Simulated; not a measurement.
# Si216O (interstitial O in Si, 216-site cell): the cost of one run

Program: an electronic-structure code. Level of theory: DFT PBE, scalar-relativistic, plane waves, PAW. These are calculated values, not measurements.

## Step 1: The structure to begin with

Symmetry: C2, No. 5, monoclinic system. The conventional cell has a = 23.042 Å, b = 23.042 Å, c = 16.293 Å, α = 90.00°, β = 90.00°, γ = 90.00°. O (site symmetry 2) is surrounded by 2 Si at 1.62 Å. Around Si (site symmetry 1) lie 1 O at 1.62 Å. Around Si (site symmetry 1) lie 4 Si at 2.25 to 2.35 Å. Si (site symmetry 1) has 4 Si at 2.35 Å as nearest neighbours. Only part of the 109 independent sites is listed.

Coordinates:

```cif
data_structure
_symmetry_space_group_name_H-M 'P 1'
_symmetry_Int_Tables_number 1
_cell_length_a 16.2930
_cell_length_b 16.2930
_cell_length_c 16.2930
_cell_angle_alpha 90.000
_cell_angle_beta 90.000
_cell_angle_gamma 90.000
_cell_volume 4325.17
loop_
_atom_site_label
_atom_site_type_symbol
_atom_site_fract_x
_atom_site_fract_y
_atom_site_fract_z
_atom_site_occupancy
O1 O 0.05701 0.02632 0.04167 1
Si1 Si 0.98583 0.98583 0.98583 1
Si2 Si 0.09751 0.09751 0.09751 1
Si3 Si 0.16667 0.00000 0.16667 1
Si4 Si 0.08333 0.91667 0.91667 1
Si5 Si 0.16667 0.16667 0.00000 1
Si6 Si 0.91667 0.91667 0.08333 1
Si7 Si 0.00000 0.16667 0.16667 1
Si8 Si 0.91667 0.08333 0.91667 1
Si9 Si 0.16667 0.83333 0.00000 1
Si10 Si 0.25000 0.91667 0.08333 1
Si11 Si 0.00000 0.83333 0.16667 1
Si12 Si 0.16667 0.00000 0.83333 1
Si13 Si 0.08333 0.91667 0.25000 1
Si14 Si 0.25000 0.08333 0.91667 1
Si15 Si 0.00000 0.16667 0.83333 1
Si16 Si 0.83333 0.00000 0.16667 1
Si17 Si 0.08333 0.25000 0.91667 1
Si18 Si 0.91667 0.08333 0.25000 1
Si19 Si 0.83333 0.16667 0.00000 1
Si20 Si 0.91667 0.25000 0.08333 1
Si21 Si 0.33333 0.00000 0.00000 1
Si22 Si 0.08333 0.75000 0.08333 1
Si23 Si 0.00000 0.83333 0.83333 1
Si24 Si 0.25000 0.08333 0.25000 1
Si25 Si 0.00000 0.00000 0.33333 1
Si26 Si 0.83333 0.83333 0.00000 1
Si27 Si 0.08333 0.08333 0.75000 1
Si28 Si 0.25000 0.25000 0.08333 1
Si29 Si 0.83333 0.00000 0.83333 1
Si30 Si 0.08333 0.25000 0.25000 1
Si31 Si 0.00000 0.33333 0.00000 1
Si32 Si 0.75000 0.08333 0.08333 1
Si33 Si 0.33333 0.16667 0.16667 1
Si34 Si 0.91667 0.75000 0.91667 1
Si35 Si 0.16667 0.16667 0.33333 1
Si36 Si 0.91667 0.91667 0.75000 1
Si37 Si 0.16667 0.33333 0.16667 1
Si38 Si 0.75000 0.91667 0.91667 1
Si39 Si 0.33333 0.83333 0.16667 1
Si40 Si 0.25000 0.75000 0.91667 1
Si41 Si 0.00000 0.66667 0.00000 1
Si42 Si 0.16667 0.83333 0.33333 1
Si43 Si 0.41667 0.08333 0.08333 1
Si44 Si 0.25000 0.91667 0.75000 1
Si45 Si 0.33333 0.16667 0.83333 1
Si46 Si 0.91667 0.75000 0.25000 1
Si47 Si 0.00000 0.00000 0.66667 1
Si48 Si 0.08333 0.08333 0.41667 1
Si49 Si 0.16667 0.33333 0.83333 1
Si50 Si 0.75000 0.91667 0.25000 1
Si51 Si 0.66667 0.00000 0.00000 1
Si52 Si 0.83333 0.16667 0.33333 1
Si53 Si 0.08333 0.41667 0.08333 1
Si54 Si 0.91667 0.25000 0.75000 1
Si55 Si 0.33333 0.83333 0.83333 1
Si56 Si 0.16667 0.66667 0.16667 1
Si57 Si 0.41667 0.91667 0.91667 1
Si58 Si 0.25000 0.75000 0.25000 1
Si59 Si 0.83333 0.33333 0.16667 1
Si60 Si 0.75000 0.25000 0.91667 1
Si61 Si 0.33333 0.00000 0.33333 1
Si62 Si 0.08333 0.75000 0.75000 1
Si63 Si 0.33333 0.33333 0.00000 1
Si64 Si 0.16667 0.16667 0.66667 1
Si65 Si 0.83333 0.83333 0.33333 1
Si66 Si 0.75000 0.75000 0.08333 1
Si67 Si 0.25000 0.25000 0.75000 1
Si68 Si 0.91667 0.91667 0.41667 1
Si69 Si 0.00000 0.33333 0.33333 1
Si70 Si 0.75000 0.08333 0.75000 1
Si71 Si 0.16667 0.66667 0.83333 1
Si72 Si 0.41667 0.91667 0.25000 1
Si73 Si 0.66667 0.16667 0.16667 1
Si74 Si 0.83333 0.33333 0.83333 1
Si75 Si 0.75000 0.25000 0.25000 1
Si76 Si 0.91667 0.41667 0.91667 1
Si77 Si 0.16667 0.83333 0.66667 1
Si78 Si 0.25000 0.91667 0.41667 1
Si79 Si 0.83333 0.66667 0.16667 1
Si80 Si 0.41667 0.25000 0.91667 1
Si81 Si 0.66667 0.83333 0.16667 1
Si82 Si 0.25000 0.41667 0.91667 1
Si83 Si 0.33333 0.66667 0.00000 1
Si84 Si 0.41667 0.75000 0.08333 1
Si85 Si 0.83333 0.16667 0.66667 1
Si86 Si 0.91667 0.25000 0.41667 1
Si87 Si 0.50000 0.00000 0.16667 1
Si88 Si 0.08333 0.58333 0.91667 1
Si89 Si 0.66667 0.16667 0.83333 1
Si90 Si 0.91667 0.41667 0.25000 1
Si91 Si 0.00000 0.66667 0.33333 1
Si92 Si 0.33333 0.00000 0.66667 1
Si93 Si 0.50000 0.16667 0.00000 1
Si94 Si 0.08333 0.75000 0.41667 1
Si95 Si 0.41667 0.08333 0.75000 1
Si96 Si 0.91667 0.58333 0.08333 1
Si97 Si 0.16667 0.00000 0.50000 1
Si98 Si 0.83333 0.66667 0.83333 1
Si99 Si 0.08333 0.91667 0.58333 1
Si100 Si 0.41667 0.25000 0.25000 1
Si101 Si 0.83333 0.83333 0.66667 1
Si102 Si 0.25000 0.25000 0.41667 1
Si103 Si 0.00000 0.16667 0.50000 1
Si104 Si 0.66667 0.83333 0.83333 1
Si105 Si 0.25000 0.41667 0.25000 1
Si106 Si 0.91667 0.08333 0.58333 1
Si107 Si 0.50000 0.83333 0.00000 1
Si108 Si 0.25000 0.58333 0.08333 1
Si109 Si 0.00000 0.33333 0.66667 1
Si110 Si 0.66667 0.00000 0.33333 1
Si111 Si 0.16667 0.50000 0.00000 1
Si112 Si 0.08333 0.41667 0.75000 1
Si113 Si 0.75000 0.08333 0.41667 1
Si114 Si 0.58333 0.91667 0.08333 1
Si115 Si 0.50000 0.00000 0.83333 1
Si116 Si 0.08333 0.58333 0.25000 1
Si117 Si 0.00000 0.50000 0.16667 1
Si118 Si 0.58333 0.08333 0.91667 1
Si119 Si 0.66667 0.33333 0.00000 1
Si120 Si 0.75000 0.41667 0.08333 1
Si121 Si 0.00000 0.83333 0.50000 1
Si122 Si 0.25000 0.08333 0.58333 1
Si123 Si 0.33333 0.33333 0.33333 1
Si124 Si 0.75000 0.75000 0.75000 1
Si125 Si 0.83333 0.00000 0.50000 1
Si126 Si 0.08333 0.25000 0.58333 1
Si127 Si 0.00000 0.50000 0.83333 1
Si128 Si 0.58333 0.08333 0.25000 1
Si129 Si 0.00000 0.66667 0.66667 1
Si130 Si 0.41667 0.08333 0.41667 1
Si131 Si 0.83333 0.50000 0.00000 1
Si132 Si 0.58333 0.25000 0.08333 1
Si133 Si 0.66667 0.66667 0.00000 1
Si134 Si 0.41667 0.41667 0.08333 1
Si135 Si 0.33333 0.66667 0.33333 1
Si136 Si 0.41667 0.75000 0.75000 1
Si137 Si 0.66667 0.00000 0.66667 1
Si138 Si 0.08333 0.41667 0.41667 1
Si139 Si 0.50000 0.16667 0.33333 1
Si140 Si 0.91667 0.58333 0.75000 1
Si141 Si 0.33333 0.16667 0.50000 1
Si142 Si 0.50000 0.33333 0.16667 1
Si143 Si 0.75000 0.58333 0.91667 1
Si144 Si 0.91667 0.75000 0.58333 1
Si145 Si 0.33333 0.33333 0.66667 1
Si146 Si 0.75000 0.75000 0.41667 1
Si147 Si 0.33333 0.50000 0.16667 1
Si148 Si 0.16667 0.33333 0.50000 1
Si149 Si 0.75000 0.91667 0.58333 1
Si150 Si 0.58333 0.75000 0.91667 1
Si151 Si 0.50000 0.83333 0.33333 1
Si152 Si 0.25000 0.58333 0.75000 1
Si153 Si 0.16667 0.50000 0.33333 1
Si154 Si 0.58333 0.91667 0.75000 1
Si155 Si 0.33333 0.83333 0.50000 1
Si156 Si 0.25000 0.75000 0.58333 1
Si157 Si 0.66667 0.33333 0.33333 1
Si158 Si 0.75000 0.41667 0.75000 1
Si159 Si 0.50000 0.33333 0.83333 1
Si160 Si 0.75000 0.58333 0.25000 1
Si161 Si 0.50000 0.66667 0.16667 1
Si162 Si 0.41667 0.58333 0.91667 1
Si163 Si 0.33333 0.50000 0.83333 1
Si164 Si 0.58333 0.75000 0.25000 1
Si165 Si 0.33333 0.66667 0.66667 1
Si166 Si 0.41667 0.75000 0.41667 1
Si167 Si 0.16667 0.66667 0.50000 1
Si168 Si 0.41667 0.91667 0.58333 1
Si169 Si 0.83333 0.33333 0.50000 1
Si170 Si 0.75000 0.25000 0.58333 1
Si171 Si 0.50000 0.16667 0.66667 1
Si172 Si 0.91667 0.58333 0.41667 1
Si173 Si 0.83333 0.50000 0.33333 1
Si174 Si 0.58333 0.25000 0.75000 1
Si175 Si 0.66667 0.66667 0.33333 1
Si176 Si 0.41667 0.41667 0.75000 1
Si177 Si 0.50000 0.66667 0.83333 1
Si178 Si 0.41667 0.58333 0.25000 1
Si179 Si 0.50000 0.83333 0.66667 1
Si180 Si 0.25000 0.58333 0.41667 1
Si181 Si 0.16667 0.50000 0.66667 1
Si182 Si 0.58333 0.91667 0.41667 1
Si183 Si 0.66667 0.16667 0.50000 1
Si184 Si 0.91667 0.41667 0.58333 1
Si185 Si 0.66667 0.33333 0.66667 1
Si186 Si 0.75000 0.41667 0.41667 1
Si187 Si 0.83333 0.66667 0.50000 1
Si188 Si 0.41667 0.25000 0.58333 1
Si189 Si 0.66667 0.50000 0.16667 1
Si190 Si 0.58333 0.41667 0.91667 1
Si191 Si 0.66667 0.83333 0.50000 1
Si192 Si 0.25000 0.41667 0.58333 1
Si193 Si 0.50000 0.00000 0.50000 1
Si194 Si 0.08333 0.58333 0.58333 1
Si195 Si 0.83333 0.50000 0.66667 1
Si196 Si 0.58333 0.25000 0.41667 1
Si197 Si 0.66667 0.50000 0.83333 1
Si198 Si 0.58333 0.41667 0.25000 1
Si199 Si 0.66667 0.66667 0.66667 1
Si200 Si 0.50000 0.50000 0.00000 1
Si201 Si 0.41667 0.41667 0.41667 1
Si202 Si 0.58333 0.58333 0.08333 1
Si203 Si 0.00000 0.50000 0.50000 1
Si204 Si 0.58333 0.08333 0.58333 1
Si205 Si 0.50000 0.33333 0.50000 1
Si206 Si 0.75000 0.58333 0.58333 1
Si207 Si 0.50000 0.50000 0.33333 1
Si208 Si 0.58333 0.58333 0.75000 1
Si209 Si 0.33333 0.50000 0.50000 1
Si210 Si 0.58333 0.75000 0.58333 1
Si211 Si 0.50000 0.66667 0.50000 1
Si212 Si 0.41667 0.58333 0.58333 1
Si213 Si 0.50000 0.50000 0.66667 1
Si214 Si 0.58333 0.58333 0.41667 1
Si215 Si 0.66667 0.50000 0.50000 1
Si216 Si 0.58333 0.41667 0.58333 1
```

## Step 2: Relaxing the atoms: Si216O defect cell, no spin

Input file input.yaml:

```yaml
crystal:
  lattice:
    - [16.293, 0.0, 0.0]
    - [0.0, 16.293, 0.0]
    - [0.0, 0.0, 16.293]
  atoms:
    - { symbol: O, position: [0.05701068, 0.02632265, 0.04166667] }
    - { symbol: Si, position: [0.98582581, 0.98582581, 0.98582581] }
    - { symbol: Si, position: [0.09750753, 0.09750753, 0.09750753] }
    - { symbol: Si, position: [0.16666667, 0.0, 0.16666667] }
    - { symbol: Si, position: [0.08333333, 0.91666667, 0.91666667] }
    - { symbol: Si, position: [0.16666667, 0.16666667, 0.0] }
    - { symbol: Si, position: [0.91666667, 0.91666667, 0.08333333] }
    - { symbol: Si, position: [0.0, 0.16666667, 0.16666667] }
    - { symbol: Si, position: [0.91666667, 0.08333333, 0.91666667] }
    - { symbol: Si, position: [0.16666667, 0.83333333, 0.0] }
    - { symbol: Si, position: [0.25, 0.91666667, 0.08333333] }
    - { symbol: Si, position: [0.0, 0.83333333, 0.16666667] }
    - { symbol: Si, position: [0.16666667, 0.0, 0.83333333] }
    - { symbol: Si, position: [0.08333333, 0.91666667, 0.25] }
    - { symbol: Si, position: [0.25, 0.08333333, 0.91666667] }
    - { symbol: Si, position: [0.0, 0.16666667, 0.83333333] }
    - { symbol: Si, position: [0.83333333, 0.0, 0.16666667] }
    - { symbol: Si, position: [0.08333333, 0.25, 0.91666667] }
    - { symbol: Si, position: [0.91666667, 0.08333333, 0.25] }
    - { symbol: Si, position: [0.83333333, 0.16666667, 0.0] }
    - { symbol: Si, position: [0.91666667, 0.25, 0.08333333] }
    - { symbol: Si, position: [0.33333333, 0.0, 0.0] }
    - { symbol: Si, position: [0.08333333, 0.75, 0.08333333] }
    - { symbol: Si, position: [0.0, 0.83333333, 0.83333333] }
    - { symbol: Si, position: [0.25, 0.08333333, 0.25] }
    - { symbol: Si, position: [0.0, 0.0, 0.33333333] }
    - { symbol: Si, position: [0.83333333, 0.83333333, 0.0] }
    - { symbol: Si, position: [0.08333333, 0.08333333, 0.75] }
    - { symbol: Si, position: [0.25, 0.25, 0.08333333] }
    - { symbol: Si, position: [0.83333333, 0.0, 0.83333333] }
    - { symbol: Si, position: [0.08333333, 0.25, 0.25] }
    - { symbol: Si, position: [0.0, 0.33333333, 0.0] }
    - { symbol: Si, position: [0.75, 0.08333333, 0.08333333] }
    - { symbol: Si, position: [0.33333333, 0.16666667, 0.16666667] }
    - { symbol: Si, position: [0.91666667, 0.75, 0.91666667] }
    - { symbol: Si, position: [0.16666667, 0.16666667, 0.33333333] }
    - { symbol: Si, position: [0.91666667, 0.91666667, 0.75] }
    - { symbol: Si, position: [0.16666667, 0.33333333, 0.16666667] }
    - { symbol: Si, position: [0.75, 0.91666667, 0.91666667] }
    - { symbol: Si, position: [0.33333333, 0.83333333, 0.16666667] }
    - { symbol: Si, position: [0.25, 0.75, 0.91666667] }
    - { symbol: Si, position: [0.0, 0.66666667, 0.0] }
    - { symbol: Si, position: [0.16666667, 0.83333333, 0.33333333] }
    - { symbol: Si, position: [0.41666667, 0.08333333, 0.08333333] }
    - { symbol: Si, position: [0.25, 0.91666667, 0.75] }
    - { symbol: Si, position: [0.33333333, 0.16666667, 0.83333333] }
    - { symbol: Si, position: [0.91666667, 0.75, 0.25] }
    - { symbol: Si, position: [0.0, 0.0, 0.66666667] }
    - { symbol: Si, position: [0.08333333, 0.08333333, 0.41666667] }
    - { symbol: Si, position: [0.16666667, 0.33333333, 0.83333333] }
    - { symbol: Si, position: [0.75, 0.91666667, 0.25] }
    - { symbol: Si, position: [0.66666667, 0.0, 0.0] }
    - { symbol: Si, position: [0.83333333, 0.16666667, 0.33333333] }
    - { symbol: Si, position: [0.08333333, 0.41666667, 0.08333333] }
    - { symbol: Si, position: [0.91666667, 0.25, 0.75] }
    - { symbol: Si, position: [0.33333333, 0.83333333, 0.83333333] }
    - { symbol: Si, position: [0.16666667, 0.66666667, 0.16666667] }
    - { symbol: Si, position: [0.41666667, 0.91666667, 0.91666667] }
    - { symbol: Si, position: [0.25, 0.75, 0.25] }
    - { symbol: Si, position: [0.83333333, 0.33333333, 0.16666667] }
    - { symbol: Si, position: [0.75, 0.25, 0.91666667] }
    - { symbol: Si, position: [0.33333333, 0.0, 0.33333333] }
    - { symbol: Si, position: [0.08333333, 0.75, 0.75] }
    - { symbol: Si, position: [0.33333333, 0.33333333, 0.0] }
    - { symbol: Si, position: [0.16666667, 0.16666667, 0.66666667] }
    - { symbol: Si, position: [0.83333333, 0.83333333, 0.33333333] }
    - { symbol: Si, position: [0.75, 0.75, 0.08333333] }
    - { symbol: Si, position: [0.25, 0.25, 0.75] }
    - { symbol: Si, position: [0.91666667, 0.91666667, 0.41666667] }
    - { symbol: Si, position: [0.0, 0.33333333, 0.33333333] }
    - { symbol: Si, position: [0.75, 0.08333333, 0.75] }
    - { symbol: Si, position: [0.16666667, 0.66666667, 0.83333333] }
    - { symbol: Si, position: [0.41666667, 0.91666667, 0.25] }
    - { symbol: Si, position: [0.66666667, 0.16666667, 0.16666667] }
    - { symbol: Si, position: [0.83333333, 0.33333333, 0.83333333] }
    - { symbol: Si, position: [0.75, 0.25, 0.25] }
    - { symbol: Si, position: [0.91666667, 0.41666667, 0.91666667] }
    - { symbol: Si, position: [0.16666667, 0.83333333, 0.66666667] }
    - { symbol: Si, position: [0.25, 0.91666667, 0.41666667] }
    - { symbol: Si, position: [0.83333333, 0.66666667, 0.16666667] }
    - { symbol: Si, position: [0.41666667, 0.25, 0.91666667] }
    - { symbol: Si, position: [0.66666667, 0.83333333, 0.16666667] }
    - { symbol: Si, position: [0.25, 0.41666667, 0.91666667] }
    - { symbol: Si, position: [0.33333333, 0.66666667, 0.0] }
    - { symbol: Si, position: [0.41666667, 0.75, 0.08333333] }
    - { symbol: Si, position: [0.83333333, 0.16666667, 0.66666667] }
    - { symbol: Si, position: [0.91666667, 0.25, 0.41666667] }
    - { symbol: Si, position: [0.5, 0.0, 0.16666667] }
    - { symbol: Si, position: [0.08333333, 0.58333333, 0.91666667] }
    - { symbol: Si, position: [0.66666667, 0.16666667, 0.83333333] }
    - { symbol: Si, position: [0.91666667, 0.41666667, 0.25] }
    - { symbol: Si, position: [0.0, 0.66666667, 0.33333333] }
    - { symbol: Si, position: [0.33333333, 0.0, 0.66666667] }
    - { symbol: Si, position: [0.5, 0.16666667, 0.0] }
    - { symbol: Si, position: [0.08333333, 0.75, 0.41666667] }
    - { symbol: Si, position: [0.41666667, 0.08333333, 0.75] }
    - { symbol: Si, position: [0.91666667, 0.58333333, 0.08333333] }
    - { symbol: Si, position: [0.16666667, 0.0, 0.5] }
    - { symbol: Si, position: [0.83333333, 0.66666667, 0.83333333] }
    - { symbol: Si, position: [0.08333333, 0.91666667, 0.58333333] }
    - { symbol: Si, position: [0.41666667, 0.25, 0.25] }
    - { symbol: Si, position: [0.83333333, 0.83333333, 0.66666667] }
    - { symbol: Si, position: [0.25, 0.25, 0.41666667] }
    - { symbol: Si, position: [0.0, 0.16666667, 0.5] }
    - { symbol: Si, position: [0.66666667, 0.83333333, 0.83333333] }
    - { symbol: Si, position: [0.25, 0.41666667, 0.25] }
    - { symbol: Si, position: [0.91666667, 0.08333333, 0.58333333] }
    - { symbol: Si, position: [0.5, 0.83333333, 0.0] }
    - { symbol: Si, position: [0.25, 0.58333333, 0.08333333] }
    - { symbol: Si, position: [0.0, 0.33333333, 0.66666667] }
    - { symbol: Si, position: [0.66666667, 0.0, 0.33333333] }
    - { symbol: Si, position: [0.16666667, 0.5, 0.0] }
    - { symbol: Si, position: [0.08333333, 0.41666667, 0.75] }
    - { symbol: Si, position: [0.75, 0.08333333, 0.41666667] }
    - { symbol: Si, position: [0.58333333, 0.91666667, 0.08333333] }
    - { symbol: Si, position: [0.5, 0.0, 0.83333333] }
    - { symbol: Si, position: [0.08333333, 0.58333333, 0.25] }
    - { symbol: Si, position: [0.0, 0.5, 0.16666667] }
    - { symbol: Si, position: [0.58333333, 0.08333333, 0.91666667] }
    - { symbol: Si, position: [0.66666667, 0.33333333, 0.0] }
    - { symbol: Si, position: [0.75, 0.41666667, 0.08333333] }
    - { symbol: Si, position: [0.0, 0.83333333, 0.5] }
    - { symbol: Si, position: [0.25, 0.08333333, 0.58333333] }
    - { symbol: Si, position: [0.33333333, 0.33333333, 0.33333333] }
    - { symbol: Si, position: [0.75, 0.75, 0.75] }
    - { symbol: Si, position: [0.83333333, 0.0, 0.5] }
    - { symbol: Si, position: [0.08333333, 0.25, 0.58333333] }
    - { symbol: Si, position: [0.0, 0.5, 0.83333333] }
    - { symbol: Si, position: [0.58333333, 0.08333333, 0.25] }
    - { symbol: Si, position: [0.0, 0.66666667, 0.66666667] }
    - { symbol: Si, position: [0.41666667, 0.08333333, 0.41666667] }
    - { symbol: Si, position: [0.83333333, 0.5, 0.0] }
    - { symbol: Si, position: [0.58333333, 0.25, 0.08333333] }
    - { symbol: Si, position: [0.66666667, 0.66666667, 0.0] }
    - { symbol: Si, position: [0.41666667, 0.41666667, 0.08333333] }
    - { symbol: Si, position: [0.33333333, 0.66666667, 0.33333333] }
    - { symbol: Si, position: [0.41666667, 0.75, 0.75] }
    - { symbol: Si, position: [0.66666667, 0.0, 0.66666667] }
    - { symbol: Si, position: [0.08333333, 0.41666667, 0.41666667] }
    - { symbol: Si, position: [0.5, 0.16666667, 0.33333333] }
    - { symbol: Si, position: [0.91666667, 0.58333333, 0.75] }
    - { symbol: Si, position: [0.33333333, 0.16666667, 0.5] }
    - { symbol: Si, position: [0.5, 0.33333333, 0.16666667] }
    - { symbol: Si, position: [0.75, 0.58333333, 0.91666667] }
    - { symbol: Si, position: [0.91666667, 0.75, 0.58333333] }
    - { symbol: Si, position: [0.33333333, 0.33333333, 0.66666667] }
    - { symbol: Si, position: [0.75, 0.75, 0.41666667] }
    - { symbol: Si, position: [0.33333333, 0.5, 0.16666667] }
    - { symbol: Si, position: [0.16666667, 0.33333333, 0.5] }
    - { symbol: Si, position: [0.75, 0.91666667, 0.58333333] }
    - { symbol: Si, position: [0.58333333, 0.75, 0.91666667] }
    - { symbol: Si, position: [0.5, 0.83333333, 0.33333333] }
    - { symbol: Si, position: [0.25, 0.58333333, 0.75] }
    - { symbol: Si, position: [0.16666667, 0.5, 0.33333333] }
    - { symbol: Si, position: [0.58333333, 0.91666667, 0.75] }
    - { symbol: Si, position: [0.33333333, 0.83333333, 0.5] }
    - { symbol: Si, position: [0.25, 0.75, 0.58333333] }
    - { symbol: Si, position: [0.66666667, 0.33333333, 0.33333333] }
    - { symbol: Si, position: [0.75, 0.41666667, 0.75] }
    - { symbol: Si, position: [0.5, 0.33333333, 0.83333333] }
    - { symbol: Si, position: [0.75, 0.58333333, 0.25] }
    - { symbol: Si, position: [0.5, 0.66666667, 0.16666667] }
    - { symbol: Si, position: [0.41666667, 0.58333333, 0.91666667] }
    - { symbol: Si, position: [0.33333333, 0.5, 0.83333333] }
    - { symbol: Si, position: [0.58333333, 0.75, 0.25] }
    - { symbol: Si, position: [0.33333333, 0.66666667, 0.66666667] }
    - { symbol: Si, position: [0.41666667, 0.75, 0.41666667] }
    - { symbol: Si, position: [0.16666667, 0.66666667, 0.5] }
    - { symbol: Si, position: [0.41666667, 0.91666667, 0.58333333] }
    - { symbol: Si, position: [0.83333333, 0.33333333, 0.5] }
    - { symbol: Si, position: [0.75, 0.25, 0.58333333] }
    - { symbol: Si, position: [0.5, 0.16666667, 0.66666667] }
    - { symbol: Si, position: [0.91666667, 0.58333333, 0.41666667] }
    - { symbol: Si, position: [0.83333333, 0.5, 0.33333333] }
    - { symbol: Si, position: [0.58333333, 0.25, 0.75] }
    - { symbol: Si, position: [0.66666667, 0.66666667, 0.33333333] }
    - { symbol: Si, position: [0.41666667, 0.41666667, 0.75] }
    - { symbol: Si, position: [0.5, 0.66666667, 0.83333333] }
    - { symbol: Si, position: [0.41666667, 0.58333333, 0.25] }
    - { symbol: Si, position: [0.5, 0.83333333, 0.66666667] }
    - { symbol: Si, position: [0.25, 0.58333333, 0.41666667] }
    - { symbol: Si, position: [0.16666667, 0.5, 0.66666667] }
    - { symbol: Si, position: [0.58333333, 0.91666667, 0.41666667] }
    - { symbol: Si, position: [0.66666667, 0.16666667, 0.5] }
    - { symbol: Si, position: [0.91666667, 0.41666667, 0.58333333] }
    - { symbol: Si, position: [0.66666667, 0.33333333, 0.66666667] }
    - { symbol: Si, position: [0.75, 0.41666667, 0.41666667] }
    - { symbol: Si, position: [0.83333333, 0.66666667, 0.5] }
    - { symbol: Si, position: [0.41666667, 0.25, 0.58333333] }
    - { symbol: Si, position: [0.66666667, 0.5, 0.16666667] }
    - { symbol: Si, position: [0.58333333, 0.41666667, 0.91666667] }
    - { symbol: Si, position: [0.66666667, 0.83333333, 0.5] }
    - { symbol: Si, position: [0.25, 0.41666667, 0.58333333] }
    - { symbol: Si, position: [0.5, 0.0, 0.5] }
    - { symbol: Si, position: [0.08333333, 0.58333333, 0.58333333] }
    - { symbol: Si, position: [0.83333333, 0.5, 0.66666667] }
    - { symbol: Si, position: [0.58333333, 0.25, 0.41666667] }
    - { symbol: Si, position: [0.66666667, 0.5, 0.83333333] }
    - { symbol: Si, position: [0.58333333, 0.41666667, 0.25] }
    - { symbol: Si, position: [0.66666667, 0.66666667, 0.66666667] }
    - { symbol: Si, position: [0.5, 0.5, 0.0] }
    - { symbol: Si, position: [0.41666667, 0.41666667, 0.41666667] }
    - { symbol: Si, position: [0.58333333, 0.58333333, 0.08333333] }
    - { symbol: Si, position: [0.0, 0.5, 0.5] }
    - { symbol: Si, position: [0.58333333, 0.08333333, 0.58333333] }
    - { symbol: Si, position: [0.5, 0.33333333, 0.5] }
    - { symbol: Si, position: [0.75, 0.58333333, 0.58333333] }
    - { symbol: Si, position: [0.5, 0.5, 0.33333333] }
    - { symbol: Si, position: [0.58333333, 0.58333333, 0.75] }
    - { symbol: Si, position: [0.33333333, 0.5, 0.5] }
    - { symbol: Si, position: [0.58333333, 0.75, 0.58333333] }
    - { symbol: Si, position: [0.5, 0.66666667, 0.5] }
    - { symbol: Si, position: [0.41666667, 0.58333333, 0.58333333] }
    - { symbol: Si, position: [0.5, 0.5, 0.66666667] }
    - { symbol: Si, position: [0.58333333, 0.58333333, 0.41666667] }
    - { symbol: Si, position: [0.66666667, 0.5, 0.5] }
    - { symbol: Si, position: [0.58333333, 0.41666667, 0.58333333] }
scf:
  occupations: { method: fixed }
output:
  forces: true
  stress: false
  eigenvalues: true
kpoints:
  mp_grid: { grid: [1, 1, 1] }
hamiltonian:
  xc: pbe
relax:
  f_tol: 0.003
  max_steps: 100
```

Launch:

```console
$ dft run input.yaml --threads 8 --pin off --max-ram 18432MiB --backend cpu --events-out ev --progress --plain --runs-dir out
```

Q: Estimate wall time and peak memory on 8 threads of Arm Neoverse V1, shared host.

About 8.4 min, with a peak of 6.5 GiB.
